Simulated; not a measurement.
# Cs4Si: one candidate of a structure search, part 3 of 3

Where does this trial cell of Cs4Si go when cell and atoms are let free?

DFT PBE, scalar-relativistic, plane waves, PAW. The steps go on from the part before.

### 4 Full relaxation

The end of the coarse run is made exact in the group found at a tolerance of 0.06 Å and reduced to its primitive cell.

Contents of input.yaml:

```yaml
crystal:
  lattice:
    - [6.4118354013, 0.0, 0.0]
    - [-3.2059177006, 5.5528123424, 0.0]
    - [0.0, 0.0, 9.2670215225]
  atoms:
    - { symbol: Cs, position: [0.3333333333, 0.6666666667, 0.210464117] }
    - { symbol: Cs, position: [0.3333333333, 0.6666666667, 0.789535883] }
    - { symbol: Cs, position: [0.6666666667, 0.3333333333, 0.789535883] }
    - { symbol: Cs, position: [0.6666666667, 0.3333333333, 0.210464117] }
    - { symbol: Si, position: [0.0, 0.0, 0.0] }
basis:
  ecutwfc: 420
kpoints:
  mp_grid: { grid: [6, 6, 4] }
hamiltonian:
  xc: pbe
scf:
  occupations: { method: gaussian, width: 0.1 }
output:
  forces: true
  stress: true
  eigenvalues: true
relax:
  adjacent_minimum: "off"
  f_tol: 0.01
  max_steps: 80
  cell: { stress_tol: 0.05 }
```

Run with:

```sh
dft run input.yaml --threads 1 --pin off --max-ram 2048MiB --backend cpu --events-out ev --progress --plain --runs-dir out
```

The log of the run:

```text
Warning: RAYON_NUM_THREADS=1 ignored (pool sized by the plan → 1); use --threads N
Engine: dft, aarch64-unknown-linux-gnu
Pseudopotentials: kind: paw
Pseudopotential: Cs, paw, valence charge 9, recommended cutoff 420 eV (normal), Cs.paw
Pseudopotential: Si, paw, valence charge 4, recommended cutoff 420 eV (normal), Si.paw
Functional definition: PBE
  parameter kappa = 0.804
  parameter beta = 0.06672455060314922
  exchange = pbe_x(kappa = kappa, mu = beta*pi^2/3)
  correlation = pbe_c(beta = beta)
Crystal: 5 atoms, lattice volume = 329.940 Å³
Basis set: ecut = 420 eV, 6499 PW (Γ), exchange–correlation on 90×90×128 points (8 copies of the dense FFT grid, shifted against one another)
Bands: 25, of which v1, the nominal top of the filled ones, is band 20 counted from 1 (19 counted from 0)
Symmetry: 24 space group operations
Space group: P6/mmm (ITA 191), of the structure as read, at distance tolerance 6.9e-5 Å
k-points: 21 of 144
Non-local potential: Cs, projectors of the file, l = 0: 3, l = 1: 2, l = 2: 2, l = 3: 2
Non-local potential: Si, projectors of the file, l = 0: 2, l = 1: 2, l = 2: 2
PAW form: soft (Blöchl's): semilocal exchange-correlation on the pseudo side does not see the compensation charge
PAW one-centre angular grid: Cs, 194 points (default); XC on 64 Gauss nodes
PAW one-centre angular grid: Si, 110 points (default); XC on 64 Gauss nodes
Initial density: superposition of atomic densities (neutral atoms: chi_scale 0, normalization atom), corrected by the library's trained network
Initial wavefunctions: pseudopotential atomic-orbital guess
Functional: x = pbe(κ = 0.804, μ = 0.2195149727645171), c = pbe(β = 0.06672455060314922)
SCF iter   1: F=—  HF=-23316.709616 eV  |F-HF|=—  |Δ(HF+E_count)|=         —  Δρ=1.98e-3  dr2=1.08e-1  ethr=1.77e-3  ⟨swp⟩=11.2  Hψ=3400  notcnv=0
preconditioner: auto → LDOS  [metal: Δε(μ)=0.094 eV  Ē_g=9.478 eV  σ=0.100 eV  W_gap=0.49  n_scr=34 (ndim 8)  ℏωp=11.6 eV  f_vac=0.058  D(μ)=2.10/eV (n_scr^D=2)  β→1.0]
SCF iter   2: F=—  HF=-23316.725437 eV  |F-HF|=—  |Δ(HF+E_count)|=   1.58e-2  Δρ=2.20e-3  dr2=1.74e-1  ethr=2.71e-4  ⟨swp⟩=3.5  Hψ=1128  notcnv=0  defer=3
SCF iter   3: F=—  HF=-23316.705980 eV  |F-HF|=—  |Δ(HF+E_count)|=   1.95e-2  Δρ=4.06e-4  dr2=2.77e-3  ethr=2.71e-4  ⟨swp⟩=2.1  Hψ=621  notcnv=0  defer=3
SCF iter   4: F=—  HF=-23316.706830 eV  |F-HF|=—  |Δ(HF+E_count)|=   8.50e-4  Δρ=2.24e-4  dr2=5.28e-4  ethr=6.94e-6  ⟨swp⟩=2.0  Hψ=871  notcnv=0  defer=3
SCF iter   5: F=—  HF=-23316.706777 eV  |F-HF|=—  |Δ(HF+E_count)|=   5.39e-5  Δρ=3.15e-5  dr2=1.11e-5  ethr=1.32e-6  ⟨swp⟩=2.3  Hψ=840  notcnv=0  defer=3
SCF iter   6: F=—  HF=-23316.706771 eV  |F-HF|=—  |Δ(HF+E_count)|=   5.67e-6  Δρ=5.51e-6  dr2=1.30e-7  ethr=2.78e-8  ⟨swp⟩=2.2  Hψ=876  notcnv=0  defer=1
iter 7 did not close the SCF: its close was put off until two iterations running show no level that it waits for move by more than its bar (scf_convergence_deferred on its scf_iter line)
SCF iter   7: F=-23316.706771 eV  HF=-23316.706771 eV  |F-HF|=2.38e-9  |Δ(HF+E_count)|=   2.21e-7  Δρ=1.22e-6  dr2=9.07e-9  ethr=2.50e-10  ⟨swp⟩=10.7  Hψ=2721  notcnv=0
iter 8 did not close the SCF: its close was put off until two iterations running show no level that it waits for move by more than its bar (scf_convergence_deferred on its scf_iter line)
SCF iter   8: F=-23316.706771 eV  HF=-23316.706771 eV  |F-HF|=2.91e-11  |Δ(HF+E_count)|=   6.49e-9  Δρ=2.95e-7  dr2=4.83e-10  ethr=2.27e-11  ⟨swp⟩=2.0  Hψ=1855  notcnv=0
SCF iter   9: F=-23316.706771 eV  HF=-23316.706771 eV  |F-HF|=1.46e-11  |Δ(HF+E_count)|=  2.26e-10  Δρ=5.20e-8  dr2=1.25e-11  ethr=1.21e-12  ⟨swp⟩=1.0  Hψ=1588  notcnv=0
SCF 1 converged in 9 iterations: F = -23316.706771 eV  dr2 = 1.25e-11
relax step   1: F+E_penalty+E_count = -23316.70677118 eV  Δ(F+E_penalty+E_count) = +0.000e0 eV  max|allowed force component| = 6.820e-3 eV/Å  Δτ_max = 0.0000 Å  P = +0.086 GPa  Ω = 329.940 Å³  (9 SCF iters, dr2 threshold 1.00e-7 eV, accepted)
Crystal: 5 atoms, lattice volume = 332.032 Å³
Basis set: ecut = 420 eV, 6535 PW (Γ), exchange–correlation on 90×90×128 points (8 copies of the dense FFT grid, shifted against one another)
Initial density: handed on by an earlier stage of this run
Initial wavefunctions: those handed on with the density
iter 1 solved again at ethr=1.17e-6 eV; its pass at ethr=3.10e-3 eV (dr2=4.67e-4 eV) is discarded
SCF iter   1: F=—  HF=-23316.707830 eV  |F-HF|=—  |Δ(HF+E_count)|=         —  Δρ=1.45e-4  dr2=4.63e-4  ethr=1.17e-6  ⟨swp⟩=2.4  Hψ=3139  notcnv=0
preconditioner: auto → LDOS  [metal: Δε(μ)=0.050 eV  Ē_g=9.466 eV  σ=0.100 eV  W_gap=0.27  n_scr=34 (ndim 8)  ℏωp=11.5 eV  f_vac=0.012  D(μ)=2.54/eV (n_scr^D=8)  β→1.0]
SCF iter   2: F=—  HF=-23316.707844 eV  |F-HF|=—  |Δ(HF+E_count)|=   1.34e-5  Δρ=1.17e-4  dr2=4.03e-4  ethr=1.16e-6  ⟨swp⟩=2.1  Hψ=837  notcnv=0
SCF iter   3: F=—  HF=-23316.707791 eV  |F-HF|=—  |Δ(HF+E_count)|=   5.24e-5  Δρ=2.33e-5  dr2=1.32e-5  ethr=1.01e-6  ⟨swp⟩=2.9  Hψ=841  notcnv=0
SCF iter   4: F=—  HF=-23316.707781 eV  |F-HF|=—  |Δ(HF+E_count)|=   1.04e-5  Δρ=6.59e-6  dr2=3.90e-7  ethr=3.30e-8  ⟨swp⟩=2.7  Hψ=870  notcnv=0
SCF iter   5: F=-23316.707781 eV  HF=-23316.707781 eV  |F-HF|=7.08e-9  |Δ(HF+E_count)|=   9.75e-8  Δρ=1.87e-6  dr2=2.43e-8  ethr=6.65e-11  ⟨swp⟩=5.1  Hψ=2676  notcnv=0
SCF 2 converged in 5 iterations: F = -23316.707781 eV  dr2 = 2.43e-8
relax step   2: F+E_penalty+E_count = -23316.70778118 eV  Δ(F+E_penalty+E_count) = -1.010e-3 eV  max|allowed force component| = 3.429e-3 eV/Å  Δτ_max = 0.0100 Å  P = +0.070 GPa  Ω = 332.032 Å³  energy of the carried Pulay correction = -1.743e-5 eV  (5 SCF iters, dr2 threshold 2.66e-8 eV, accepted)
Crystal: 5 atoms, lattice volume = 337.473 Å³
Basis set: ecut = 420 eV, 6595 PW (Γ), exchange–correlation on 90×90×128 points (8 copies of the dense FFT grid, shifted against one another)
iter 1 solved again at ethr=1.77e-5 eV; its pass at ethr=3.10e-3 eV (dr2=7.06e-3 eV) is discarded
SCF iter   1: F=—  HF=-23316.709757 eV  |F-HF|=—  |Δ(HF+E_count)|=         —  Δρ=4.57e-4  dr2=7.30e-3  ethr=1.77e-5  ⟨swp⟩=2.1  Hψ=3393  notcnv=0
preconditioner: auto → LDOS  [metal: Δε(μ)=0.040 eV  Ē_g=9.465 eV  σ=0.100 eV  W_gap=0.22  n_scr=34 (ndim 8)  ℏωp=11.4 eV  f_vac=0.021  D(μ)=2.73/eV (n_scr^D=8)  β→1.0]
SCF iter   2: F=—  HF=-23316.709729 eV  |F-HF|=—  |Δ(HF+E_count)|=   2.77e-5  Δρ=4.20e-4  dr2=5.76e-3  ethr=1.77e-5  ⟨swp⟩=2.4  Hψ=859  notcnv=0
SCF iter   3: F=—  HF=-23316.708963 eV  |F-HF|=—  |Δ(HF+E_count)|=   7.66e-4  Δρ=5.05e-5  dr2=2.41e-5  ethr=1.44e-5  ⟨swp⟩=2.6  Hψ=758  notcnv=0
SCF iter   4: F=—  HF=-23316.708958 eV  |F-HF|=—  |Δ(HF+E_count)|=   5.55e-6  Δρ=1.54e-5  dr2=1.54e-6  ethr=6.03e-8  ⟨swp⟩=2.2  Hψ=898  notcnv=0
SCF iter   5: F=—  HF=-23316.708960 eV  |F-HF|=—  |Δ(HF+E_count)|=   1.79e-6  Δρ=4.13e-6  dr2=1.25e-7  ethr=3.86e-9  ⟨swp⟩=2.7  Hψ=917  notcnv=0
SCF iter   6: F=-23316.708960 eV  HF=-23316.708960 eV  |F-HF|=4.66e-9  |Δ(HF+E_count)|=   5.51e-8  Δρ=9.95e-7  dr2=9.62e-9  ethr=3.25e-11  ⟨swp⟩=8.3  Hψ=2561  notcnv=0
SCF 3 converged in 6 iterations: F = -23316.708960 eV  dr2 = 9.62e-9
relax step   3: F+E_penalty+E_count = -23316.70895963 eV  Δ(F+E_penalty+E_count) = -1.178e-3 eV  max|allowed force component| = 3.905e-3 eV/Å  Δτ_max = 0.0122 Å  P = +0.009 GPa  Ω = 337.473 Å³  energy of the carried Pulay correction = -6.229e-5 eV  (6 SCF iters, dr2 threshold 1.30e-8 eV, accepted)
Initial wavefunctions: pseudopotential atomic-orbital guess (no wavefunctions were taken with the density)
iter 1 solved again at ethr=5.19e-7 eV; its pass at ethr=3.10e-3 eV (dr2=2.07e-4 eV) is discarded
SCF iter   1: F=—  HF=-23316.709030 eV  |F-HF|=—  |Δ(HF+E_count)|=         —  Δρ=3.91e-6  dr2=1.24e-8  ethr=5.19e-7  ⟨swp⟩=4.2  Hψ=4780  notcnv=0
eigensolver tolerance schedule: the retry pair's looser diagonalisation over-reported the residual by 16743.90 of it (diagonalisation noise at an unbounded share of the residual, at the tolerance the schedule requests for it); recorded, not acted on — ethr = c·dr2/N_el stays at c = 1.0e-1
preconditioner: auto → LDOS  [metal: Δε(μ)=0.050 eV  Ē_g=9.465 eV  σ=0.100 eV  W_gap=0.27  n_scr=34 (ndim 8)  ℏωp=11.4 eV  f_vac=0.017  D(μ)=2.59/eV (n_scr^D=8)  β→1.0]
SCF iter   2: F=—  HF=-23316.709025 eV  |F-HF|=—  |Δ(HF+E_count)|=   5.07e-6  Δρ=7.99e-7  dr2=7.31e-9  ethr=3.10e-11  ⟨swp⟩=4.0  Hψ=1418  notcnv=0
SCF iter   3: F=—  HF=-23316.709025 eV  |F-HF|=—  |Δ(HF+E_count)|=   1.86e-9  Δρ=3.66e-7  dr2=1.97e-9  ethr=1.83e-11  ⟨swp⟩=2.3  Hψ=821  notcnv=0
SCF iter   4: F=—  HF=-23316.709025 eV  |F-HF|=—  |Δ(HF+E_count)|=  3.64e-10  Δρ=1.19e-7  dr2=1.58e-10  ethr=4.92e-12  ⟨swp⟩=2.0  Hψ=782  notcnv=0
SCF iter   5: F=-23316.709025 eV  HF=-23316.709025 eV  |F-HF|=0.00e0  |Δ(HF+E_count)|=  5.46e-11  Δρ=4.59e-8  dr2=2.19e-11  ethr=1.00e-12  ⟨swp⟩=9.1  Hψ=2409  notcnv=0
SCF 4 converged in 5 iterations: F = -23316.709025 eV  dr2 = 2.19e-11
relax step   4: F+E_penalty+E_count = -23316.70902461 eV  Δ(F+E_penalty+E_count) = -6.498e-5 eV  max|allowed force component| = 3.917e-3 eV/Å  Δτ_max = 0.0000 Å  P = +0.010 GPa  Ω = 337.473 Å³  stress off target by 2.76e-2 GPa  SCF on the basis re-selected at this cell (its energy is not comparable with the rows above)  (5 SCF iters)
basis re-selected at this cell: Δ(F+E_penalty+E_count) = -6.498e-5 eV, ΔP = +0.000 GPa vs the last step (what re-selecting the basis moved, of the pressure what is left beyond the Pulay correction that the steps carried, after the strain that the cell walked since its last selection, with what the two solves' SCF thresholds leave and, on support functions, any second-order correction that the steps lacked; it is no measure of the basis error at this ecutwfc). This SCF's stress stands 2.76e-2 GPa from its target on what of the cell is left free (relax.cell.stress_tol is 5.00e-2 GPa) and its largest allowed force component is 3.92e-3 eV/Å (relax.f_tol is 1.00e-2 eV/Å): within both
SCF converged after 5 iterations
Free energy (F): -23316.709025 eV
Harris-Foulkes:  -23316.709025 eV  (|F-HF|=0.00e0)
Internal energy: -23316.696063 eV  (E = F + TS)
E sigma→0 (E₀):  -23316.702544 eV
Entropy (-TS):   -0.012961 eV (-2.592 meV/atom)
Fermi energy:    3.805442 eV
--- Per-component energies (eV) ---
  E_band       = -302.179566
  E_kinetic    = 604.233790
  E_local      = -1652.738896  (includes V_loc(G=0)·N_el)
  E_nonlocal   = 146.064477
  E_hartree    = 616.416720
  E_xc         = -748.757808
  E_vxc        = -547.790809  (∫ρ·V_xc dr)
  E_paw        = -20778.958490  (= ΣΔE_a)
  E_vpaw       = -84.781512  (= ΣTr[D̂ρ^β])
  E_aug_tail   = 0.000002  (compensation charges beyond the density's cutoff)
  E_ewald      = -1502.955858
  E_smearing   = -0.012961  (= −TS)
  E_closure    = 0.000000  (closes the sum)
  Σ components = -23316.709025   (vs F -23316.709025, Δ=0.00e0)
--- Forces (eV/Å), atoms counted from 1 ---
  atom   1  Cs    -0.00000000    -0.00000000     0.00391730
  atom   2  Cs    -0.00000000    -0.00000000    -0.00391730
  atom   3  Cs     0.00000000     0.00000000    -0.00391730
  atom   4  Cs     0.00000000     0.00000000     0.00391730
  atom   5  Si    -0.00000000    -0.00000000     0.00000000
  max |Σ_I F_I| component: 5.78e-18 eV/Å
--- Stress (GPa, compression-positive) ---
        0.000503       0.000000       0.000000
       -0.000000       0.000503       0.000000
        0.000000       0.000000       0.027596
  P = ⅓ Tr σ = 0.0095 GPa (0.095 kbar)
--- Band table (eV; the first three rows and the last of 21) ---
  k-point 0: bands = ["-20.0063", "-19.9456", "-19.7173", "-19.6612", "-7.2565", "-7.2565", "-7.1982", "-7.1630", "-7.1630", "-6.7868", "-6.5420", "-6.2248", "-6.2056", "-6.2056", "-6.1310", "-6.1310", "-1.8539", "3.0302", "3.2181", "3.7656", "3.7656", "4.9640", "4.9640", "5.3690", "6.2518"]
  k-point 1: bands = ["-20.0057", "-19.9462", "-19.7169", "-19.6617", "-7.2545", "-7.2545", "-7.1792", "-7.1652", "-7.1652", "-6.7739", "-6.5666", "-6.2404", "-6.2043", "-6.2043", "-6.1323", "-6.1323", "-1.8510", "2.8468", "3.6308", "3.7665", "3.7665", "5.0893", "5.0893", "5.2564", "5.8243"]
  k-point 2: bands = ["-20.0051", "-19.9468", "-19.7164", "-19.6621", "-7.2523", "-7.2523", "-7.1675", "-7.1675", "-7.1586", "-6.7603", "-6.5927", "-6.2568", "-6.2030", "-6.2030", "-6.1338", "-6.1338", "-1.8481", "2.7677", "3.7674", "3.7674", "4.1862", "4.6779", "5.2883", "5.2883", "5.8181"]
  k-point 20: bands = ["-19.8640", "-19.8640", "-19.8076", "-19.8076", "-7.4190", "-7.3166", "-6.9620", "-6.9620", "-6.7405", "-6.7405", "-6.6646", "-6.6646", "-6.4256", "-6.4256", "-5.9943", "-5.9380", "-1.7881", "3.4947", "3.5472", "3.5472", "4.6167", "4.6167", "4.7342", "4.8153", "5.7964"]
--- Relaxed structure (3 steps of the walk, 3 accepted, 1 SCFs on fresh bases) ---
  F+E_penalty+E_count = -23316.70902461 eV   max|allowed force component| = 3.917e-3 eV/Å   (the final SCF, on the basis selected at the relaxed cell)
  cell:  # Å, volume = 337.4735 Å³
    - [6.447659812392799, -2.9028945643848102e-11, 0.0]
    - [-3.2238299061712596, 5.583837192506686, 0.0]
    - [0.0, 0.0, 9.373564419014741]
  atoms:
    - { symbol: Cs, position: [0.3333333333333332, 0.6666666666666665, 0.20806576426292844] }
    - { symbol: Cs, position: [0.3333333333333332, 0.6666666666666665, 0.7919342357370713] }
    - { symbol: Cs, position: [0.6666666666666665, 0.33333333333333326, 0.7919342357370713] }
    - { symbol: Cs, position: [0.6666666666666665, 0.33333333333333326, 0.20806576426292844] }
    - { symbol: Si, position: [-1.2410413614264584e-35, -2.832515653202299e-35, 0.0] }
```

It took 41 s on 1 thread of Arm Neoverse V2, shared host; peak memory 0.57 GiB.

Relaxation path:

| step | E - E(step 1) (eV/cell) | largest force component (eV/Å) | pressure (GPa) | volume (Å³) |
| --- | --- | --- | --- | --- |
| 1 | 0.0000 | 0.0068 | 0.09 | 329.94 |
| 2 | -0.0010 | 0.0034 | 0.07 | 332.03 |
| 3 | -0.0022 | 0.0039 | 0.01 | 337.47 |
| 4 | -0.0023 | 0.0039 | 0.01 | 337.47 |

Step 1 is the start. Step 4 repeats the geometry before it on a plane-wave basis chosen anew for that cell, so its energy need not be comparable with the rows above.

|  | before | after | change |
| --- | --- | --- | --- |
| a (Å) | 6.412 | 6.448 | +0.6 % |
| b (Å) | 6.412 | 6.448 | +0.6 % |
| c (Å) | 9.267 | 9.374 | +1.1 % |
| volume (Å³/atom) | 65.99 | 67.49 | +2.3 % |
| shortest distance (Å) | 3.702 | 3.723 | +0.6 % |
| space group (0.01 Å) | P6/mmm | P6/mmm | same |

Forces and stress were held to the start's 24 operations: a distortion of lower symmetry was not tested.

### 5 Changed: ecutwfc 350 eV

Contents of input.yaml:

```yaml
crystal:
  lattice:
    - [6.4476598124, 0.0, 0.0]
    - [-3.2238299062, 5.5838371925, 0.0]
    - [0.0, 0.0, 9.373564419]
  atoms:
    - { symbol: Cs, position: [0.3333333333, 0.6666666667, 0.2080657643] }
    - { symbol: Cs, position: [0.3333333333, 0.6666666667, 0.7919342357] }
    - { symbol: Cs, position: [0.6666666667, 0.3333333333, 0.7919342357] }
    - { symbol: Cs, position: [0.6666666667, 0.3333333333, 0.2080657643] }
    - { symbol: Si, position: [0.0, 0.0, 0.0] }
basis:
  ecutwfc: "350 eV"
kpoints:
  mp_grid: { grid: [6, 6, 4] }
hamiltonian:
  xc: pbe
scf:
  occupations: { method: gaussian, width: 0.1 }
output:
  forces: true
  eigenvalues: true
  stress: true
```

Run with:

```sh
dft run input.yaml --threads 1 --pin off --max-ram 2048MiB --backend cpu --events-out ev --progress --plain --runs-dir out
```

The log of the run (excerpt; [...] marks lines left out):

```text
Warning: basis.ecutwfc = 350 eV is below the records' recommended 420 eV, and the density's cutoff is lower with it unless basis.ecutrho_ratio is high enough to keep the records' density cutoff: compare with a run at a higher cutoff
Warning: RAYON_NUM_THREADS=1 ignored (pool sized by the plan → 1); use --threads N
[...]
[... 4 set-up lines as earlier in the session ...]
[...]
Fermi energy:    3.805620 eV
[...]
--- Forces (eV/Å), atoms counted from 1 ---
  atom   1  Cs     0.00000000     0.00000000     0.00410330
  atom   2  Cs     0.00000000     0.00000000    -0.00410330
  atom   3  Cs    -0.00000000    -0.00000000    -0.00410330
  atom   4  Cs     0.00000000    -0.00000000     0.00410330
  atom   5  Si     0.00000000    -0.00000000     0.00000000
[...]
--- Stress (GPa, compression-positive) ---
        0.001581      -0.000000       0.000000
        0.000000       0.001581       0.000000
        0.000000       0.000000       0.028467
  P = ⅓ Tr σ = 0.0105 GPa (0.105 kbar)
--- Band table (eV; the first three rows and the last of 21) ---
[... band rows left out ...]
[...]
```

Wall time 7.2 s (1 thread of Arm Neoverse V2, shared host); peak memory 0.47 GiB.

```
    run     ending  energy change  pressure (GPa)  gap (eV)  force (eV/Å)  cycles   time
 step 4  converged              0             0.0      0.00          0.00       -   41 s
variant  converged  +1.0 meV/atom             0.0      0.00          0.00       7  7.2 s
```

Changing the cutoff moves the energy by +1.0 meV/atom. The lower cutoff gives the higher energy: the smaller basis describes the state less well. The log warns that the cutoff is under what these potentials recommend, so the shift is basis error.

### 6 Outcome

This closing draws on all 3 parts. Changes of volume or cell count from the first structure of part 1.

| quantity | value |
| --- | --- |
| symmetry at the end (tolerance 0.05 Å) | space group P6/mmm (No. 191) |
| conventional cell | a = 6.448 Å, b = 6.448 Å, c = 9.374 Å, α = 90.00°, β = 90.00°, γ = 120.00° |
| volume | 67.49 Å³/atom |
| energy over the elements | +0.43 eV/atom |
| gap on the mesh | none (metal) |

The space group P6/mmm (No. 191) is kept, and the volume per atom grows by 27.4 % from the first guess. The formation energy is positive, so the separate elements lie lower. No finished test with a distortion of lower symmetry is shown, so the end may be a saddle point.
